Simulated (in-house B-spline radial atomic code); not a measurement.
# Pb³⁰⁺: a test of the spline order

How far can the spline order be changed before the Pb³⁰⁺ run goes wrong?

Method: scalar-relativistic (spin-free one-electron X2C) PBEsol, spherical fractional occupations, Fermi nucleus, basis-set limit. Code: in-house B-spline radial atomic code version 1.

### 1 The system

```
element       : lead (Z = 82)
charge        : +30
electrons     : 52
configuration : [Kr] 4d10 4f6
Hamiltonian   : scalar-relativistic (X2C)
nucleus       : Fermi, rms radius 5.501 fm
```

The outer shells:

[Kr] 4d10 4f6
```
[Kr] core
4d [↑↓][↑↓][↑↓][↑↓][↑↓]
4f [↑ ][↑ ][↑ ][↑ ][↑ ][↑ ][  ]
```

The boxes only draw the filling; these runs are spin-restricted and spherical.

A run counts as converged when the orbital gradient is under the tolerance times 82 hartree (or under the basis's noise floor) and the energy moved by less than 1e-8 hartree times the root of its size. Energy differences under 6e-05 hartree are noise.

Settings, as recorded:

```ini
Z = 82
electrons = 52.0
configuration = [Kr] 4d10 4f6
hamiltonian = x2c
method = pbesol
spin_polarised = False
nucleus = fermi
rms_radius = 5.5012
mass_number = 208
atomic_mass = 207.976652005
speed_of_light = 137.035999084
knot_spacing = 0.22
spline_order = 8
gauss_points = 12
box_radius = 1.95
max_iterations = 70
damping = 0.5
damped_steps = 3
diis_vectors = 10
tolerance = 1e-08
start = Thomas-Fermi
```

This reference run was done before. Its total energy is -20435.010449 hartree, and its levels are (the highest eight at most):

| orbital | occupation | energy (eV) | <r> (bohr) |
| --- | --- | --- | --- |
| 2p | 6 | -14563.4 | 0.06076 |
| 3s | 2 | -4791.17 | 0.1736 |
| 3p | 6 | -4168.49 | 0.1750 |
| 3d | 10 | -3503.20 | 0.1593 |
| 4s | 2 | -1806.12 | 0.3708 |
| 4p | 6 | -1590.81 | 0.3890 |
| 4d | 10 | -1337.06 | 0.3980 |
| 4f | 6 | -1071.76 | 0.3833 |

### 2 Spline order 3

The settings differ from step 1 so:

```diff
@@ -12,3 +12,3 @@
 knot_spacing = 0.22
-spline_order = 8
+spline_order = 3
 gauss_points = 12
```

On the command line:

```bash
python run_scf.py task.json out
```

One command runs all members of the session, one after another, from task.json.

The program writes no log. Results of the run, from its result record (rounded, main fields):

```text
{
  "status": "converged",
  "scf [iteration, energy, orbital gradient]": [
    [1, -20333.6471921, 3.99],
    [2, -20418.2211489, 1.58],
    [3, -20432.6423319, 0.523],
    [4, -20434.1151404, 0.164],
    [5, -20434.2358408, 0.0618],
    [6, -20434.2617964, 0.00294],
    [7, -20434.2618309, 3.44e-05],
    [8, -20434.2618309, 8.99e-07],
    [9, -20434.2618309, 9.02e-09]
  ],
  "energy [hartree]": {"total": -20434.2618309, "kinetic": 23856.0134065, "nuclear": -49753.0920619, "coulomb": 5810.54784941, "xc": -347.731024897},
  "orbitals [hartree, bohr; first row names the columns]": [
    ["name", "occ", "eps", "<r>"],
    ["1s", 2.0, -3261.7282, 0.015192],
    ["2s", 2.0, -614.41261, 0.066741],
    ["2p", 6.0, -535.2058, 0.060764],
    ["3s", 2.0, -176.04838, 0.17366],
    ["3p", 6.0, -153.18492, 0.17499],
    ["3d", 10.0, -128.75298, 0.15926],
    ["4s", 2.0, -66.348675, 0.37103],
    ["4p", 6.0, -58.448385, 0.38921],
    ["4d", 10.0, -49.135869, 0.39808],
    ["4f", 6.0, -39.392489, 0.38325]
  ],
  "sum_r [bohr^k]": {"-1": 633.5059, "1": 12.87591, "2": 4.786461},
  "energy_minus_base [hartree]": 0.748617886
}
```

Wall time 0.09 s (1 thread, shared host).

energy_minus_base is the energy less that of the reference run.

### 3 Spline order 4

The settings differ from step 2 so:

```diff
@@ -12,3 +12,3 @@
 knot_spacing = 0.22
-spline_order = 3
+spline_order = 4
 gauss_points = 12
```

Result record:

```text
{
  "status": "converged",
  "scf [iteration, energy, orbital gradient]": [
    [1, -20334.3891128, 4.28],
    [2, -20418.9415481, 1.68],
    [3, -20433.3748545, 0.533],
    [4, -20434.8480134, 0.16],
    [5, -20434.9686284, 0.0655],
    [6, -20434.9945952, 0.00302],
    [7, -20434.9946297, 3.35e-05],
    [8, -20434.9946297, 8.66e-07],
    [9, -20434.9946297, 8.25e-09]
  ],
  "energy [hartree]": {"total": -20434.9946297, "kinetic": 23856.6961628, "nuclear": -49755.1759599, "coulomb": 5811.24523951, "xc": -347.76007208},
  "orbitals [hartree, bohr; first row names the columns]": [
    ["name", "occ", "eps", "<r>"],
    ["1s", 2.0, -3261.7434, 0.015192],
    ["2s", 2.0, -614.43102, 0.066734],
    ["2p", 6.0, -535.19554, 0.060762],
    ["3s", 2.0, -176.07185, 0.17361],
    ["3p", 6.0, -153.18908, 0.17496],
    ["3d", 10.0, -128.74052, 0.15925],
    ["4s", 2.0, -66.373188, 0.37082],
    ["4p", 6.0, -58.460935, 0.38905],
    ["4d", 10.0, -49.136175, 0.39802],
    ["4f", 6.0, -39.386588, 0.38328]
  ],
  "sum_r [bohr^k]": {"-1": 633.5317, "1": 12.8737, "2": 4.784691},
  "energy_minus_base [hartree]": 0.0158190805
}
```

It took 0.1 s on 1 thread, shared host.

### 4 Spline order 5

The settings differ from step 3 so:

```diff
@@ -12,3 +12,3 @@
 knot_spacing = 0.22
-spline_order = 4
+spline_order = 5
 gauss_points = 12
```

Result record:

```text
{
  "status": "converged",
  "scf [iteration, energy, orbital gradient]": [
    [1, -20334.4027636, 4.2],
    [2, -20418.9559939, 1.68],
    [3, -20433.3899915, 0.506],
    [4, -20434.863209, 0.157],
    [5, -20434.9838279, 0.0635],
    [6, -20435.0097962, 0.00279],
    [7, -20435.0098308, 3.09e-05],
    [8, -20435.0098308, 8.96e-07],
    [9, -20435.0098308, 8.65e-09]
  ],
  "energy [hartree]": {"total": -20435.0098308, "kinetic": 23856.7087314, "nuclear": -49755.2223393, "coulomb": 5811.26464843, "xc": -347.760871315},
  "orbitals [hartree, bohr; first row names the columns]": [
    ["name", "occ", "eps", "<r>"],
    ["1s", 2.0, -3261.7433, 0.015192],
    ["2s", 2.0, -614.43111, 0.066734],
    ["2p", 6.0, -535.19517, 0.060762],
    ["3s", 2.0, -176.07225, 0.17361],
    ["3p", 6.0, -153.18905, 0.17496],
    ["3d", 10.0, -128.74013, 0.15925],
    ["4s", 2.0, -66.373822, 0.37081],
    ["4p", 6.0, -58.461235, 0.38904],
    ["4d", 10.0, -49.136141, 0.39801],
    ["4f", 6.0, -39.386393, 0.38328]
  ],
  "sum_r [bohr^k]": {"-1": 633.5323, "1": 12.87363, "2": 4.784642},
  "energy_minus_base [hartree]": 0.000618001337
}
```

It took 0.08 s on 1 thread, shared host.

### 5 Spline order 6

The settings differ from step 4 so:

```diff
@@ -12,3 +12,3 @@
 knot_spacing = 0.22
-spline_order = 5
+spline_order = 6
 gauss_points = 12
```

Result record:

```text
{
  "status": "converged",
  "scf [iteration, energy, orbital gradient]": [
    [1, -20334.4021874, 3.93],
    [2, -20418.9560707, 1.58],
    [3, -20433.3905378, 0.519],
    [4, -20434.8637887, 0.164],
    [5, -20434.9844073, 0.0609],
    [6, -20435.0103762, 0.00292],
    [7, -20435.0104107, 3.43e-05],
    [8, -20435.0104107, 9.07e-07],
    [9, -20435.0104107, 9.03e-09]
  ],
  "energy [hartree]": {"total": -20435.0104107, "kinetic": 23856.7094661, "nuclear": -49755.2246862, "coulomb": 5811.26573039, "xc": -347.760920964},
  "orbitals [hartree, bohr; first row names the columns]": [
    ["name", "occ", "eps", "<r>"],
    ["1s", 2.0, -3261.7433, 0.015192],
    ["2s", 2.0, -614.4311, 0.066734],
    ["2p", 6.0, -535.19514, 0.060762],
    ["3s", 2.0, -176.07225, 0.17361],
    ["3p", 6.0, -153.18904, 0.17496],
    ["3d", 10.0, -128.7401, 0.15925],
    ["4s", 2.0, -66.37385, 0.37081],
    ["4p", 6.0, -58.461247, 0.38904],
    ["4d", 10.0, -49.136138, 0.39801],
    ["4f", 6.0, -39.386382, 0.38328]
  ],
  "sum_r [bohr^k]": {"-1": 633.5323, "1": 12.87363, "2": 4.784638},
  "energy_minus_base [hartree]": 3.80708589e-05
}
```

It took 0.08 s on 1 thread, shared host.

### 6 Spline order 7

The settings differ from step 5 so:

```diff
@@ -12,3 +12,3 @@
 knot_spacing = 0.22
-spline_order = 6
+spline_order = 7
 gauss_points = 12
```

Result record:

```text
{
  "status": "converged",
  "scf [iteration, energy, orbital gradient]": [
    [1, -20334.4039893, 4.24],
    [2, -20418.9565346, 1.66],
    [3, -20433.3906161, 0.532],
    [4, -20434.863825, 0.162],
    [5, -20434.984441, 0.065],
    [6, -20435.0104091, 0.00303],
    [7, -20435.0104436, 3.45e-05],
    [8, -20435.0104436, 8.49e-07],
    [9, -20435.0104436, 8.55e-09]
  ],
  "energy [hartree]": {"total": -20435.0104436, "kinetic": 23856.7094228, "nuclear": -49755.2247441, "coulomb": 5811.2657985, "xc": -347.760920807},
  "orbitals [hartree, bohr; first row names the columns]": [
    ["name", "occ", "eps", "<r>"],
    ["1s", 2.0, -3261.7433, 0.015192],
    ["2s", 2.0, -614.4311, 0.066734],
    ["2p", 6.0, -535.19514, 0.060762],
    ["3s", 2.0, -176.07226, 0.17361],
    ["3p", 6.0, -153.18904, 0.17496],
    ["3d", 10.0, -128.7401, 0.15925],
    ["4s", 2.0, -66.37385, 0.37081],
    ["4p", 6.0, -58.461247, 0.38904],
    ["4d", 10.0, -49.136136, 0.39801],
    ["4f", 6.0, -39.38638, 0.38328]
  ],
  "sum_r [bohr^k]": {"-1": 633.5323, "1": 12.87363, "2": 4.784638},
  "energy_minus_base [hartree]": 5.16103319e-06
}
```

It took 0.09 s on 1 thread, shared host.

### 7 Spline order 10

The settings differ from step 6 so:

```diff
@@ -12,3 +12,3 @@
 knot_spacing = 0.22
-spline_order = 7
+spline_order = 10
 gauss_points = 12
```

Result record:

```text
{
  "status": "converged",
  "scf [iteration, energy, orbital gradient]": [
    [1, -20334.4034233, 3.95],
    [2, -20418.9564946, 1.55],
    [3, -20433.390612, 0.513],
    [4, -20434.8638279, 0.16],
    [5, -20434.9844445, 0.0609],
    [6, -20435.0104128, 0.0029],
    [7, -20435.0104473, 3.42e-05],
    [8, -20435.0104473, 8.64e-07],
    [9, -20435.0104473, 8.96e-09]
  ],
  "energy [hartree]": {"total": -20435.0104473, "kinetic": 23856.7094368, "nuclear": -49755.2247675, "coulomb": 5811.26580724, "xc": -347.76092381},
  "orbitals [hartree, bohr; first row names the columns]": [
    ["name", "occ", "eps", "<r>"],
    ["1s", 2.0, -3261.7433, 0.015192],
    ["2s", 2.0, -614.4311, 0.066734],
    ["2p", 6.0, -535.19514, 0.060762],
    ["3s", 2.0, -176.07226, 0.17361],
    ["3p", 6.0, -153.18904, 0.17496],
    ["3d", 10.0, -128.7401, 0.15925],
    ["4s", 2.0, -66.373851, 0.37081],
    ["4p", 6.0, -58.461247, 0.38904],
    ["4d", 10.0, -49.136136, 0.39801],
    ["4f", 6.0, -39.38638, 0.38328]
  ],
  "sum_r [bohr^k]": {"-1": 633.5323, "1": 12.87363, "2": 4.784638},
  "energy_minus_base [hartree]": 1.42957288e-06
}
```

Run time: 0.11 s. Hardware: 1 thread, shared host.

### 8 Results

| run | outcome | iterations | energy less the reference (hartree) |
| --- | --- | --- | --- |
| reference | converged | 9 | 0 |
| spline order 3 | converged | 9 | +0.749 |
| spline order 4 | converged | 9 | +0.0158 |
| spline order 5 | converged | 9 | +0.000618 |
| spline order 6 | converged | 9 | below noise |
| spline order 7 | converged | 9 | below noise |
| spline order 10 | converged | 9 | below noise |

What this shows: Of 6 changed inputs, 3 gave the reference energy within 6e-05 hartree and 3 converged to another value. The worst converged miss is +0.749 hartree (spline order 3): splines of so low an order are too stiff.
